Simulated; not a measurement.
# C3H8Te, SMILES CC(C)[TeH]: vertical energies of changing the electron count

Computed with an electronic-structure code, Python API.

Notebook, run cell by cell (the value of a cell's last expression is shown):

**Cell 1**
```python
from dataclasses import dataclass

import dft as az
```

**Cell 2**
```python
@dataclass(frozen=True)
class Options:
    basis_set: str = "def2-SVPD"
    functional: str = "PBE"
    vdw: str = "d4"


cfg = Options()
```

**Cell 3**
```python
def single_point(molecule, charge=0, unpaired=0):
    calc = molecule.calculation().basis(gaussian=cfg.basis_set).functional(cfg.functional, dispersion=cfg.vdw)
    if charge:
        calc = calc.charge(charge)
    if unpaired:
        calc = calc.spin("collinear", total=unpaired)
    return calc.run(threads=1, pin="off").report["free_energy_ev"]
```

**Cell 4**
```python
geometry_ang = [
    ("C", [0.0255, 0.7542, -1.2344]),
    ("C", [0.0046, -0.3431, -0.2312]),
    ("C", [0.5362, 0.134, 1.0952]),
    ("Te", [-1.9036, -1.1104, 0.0408]),
    ("H", [-0.4195, 0.4212, -2.2317]),
    ("H", [-0.6718, 1.6409, -0.8854]),
    ("H", [1.0296, 1.1926, -1.4122]),
    ("H", [0.6883, -1.1412, -0.6302]),
    ("H", [-0.0636, 0.9545, 1.5764]),
    ("H", [0.6017, -0.7145, 1.8483]),
    ("H", [1.5926, 0.5178, 0.9994]),
    ("H", [-1.343, -2.361, 1.099]),
]
geometry = az.Crystal.molecule()
for symbol, xyz in geometry_ang:
    geometry = geometry.atom(symbol, xyz)

# total-energy differences at one geometry
parent = single_point(geometry, 0, 0)
cation = single_point(geometry, 1, 1)
print(f"E(N)   = {parent:.5f} eV")
print(f"E(N-1) = {cation:.5f} eV  (1 unpaired)")
print(f"vertical ionisation energy {cation - parent:.3f} eV")
anion = single_point(geometry, -1, 1)
print(f"E(N+1) = {anion:.5f} eV  (1 unpaired)")
print(f"vertical electron affinity {parent - anion:.3f} eV" + ("" if anion < parent else " (unbound in this basis)"))
print(f"fundamental gap IP - EA = {cation + anion - 2 * parent:.3f} eV")
```
Output:
```text
E(N)   = -10527.42753 eV
E(N-1) = -10519.37294 eV  (1 unpaired)
vertical ionisation energy 8.055 eV
E(N+1) = -10526.93369 eV  (1 unpaired)
vertical electron affinity -0.494 eV (unbound in this basis)
fundamental gap IP - EA = 8.548 eV
```

At this unrelaxed geometry removing an electron costs 8.05 eV and an added one is unbound in this basis (by 0.49 eV).

What to keep in mind:
- Total energies depend on the basis set; only differences at equal settings carry meaning.
- The geometry is a force-field or estimated start, not a minimum of this method, and the basis set is short of its limit. All parts are taken at fixed geometry, without zero-point energy. At an unrelaxed start these energies can be a whole eV from those at the minimum, and a small affinity can change sign.
- def2 sets replace the cores of elements past krypton by effective core potentials.
- A negative electron affinity means that the anion is unbound here; its size hangs on the basis and tends to about zero as the basis grows, and so does its part in any gap built on it.
- Finished in 46 s on 1 thread of Arm Neoverse V1, with other jobs on the host, peak memory 0.38 GiB.
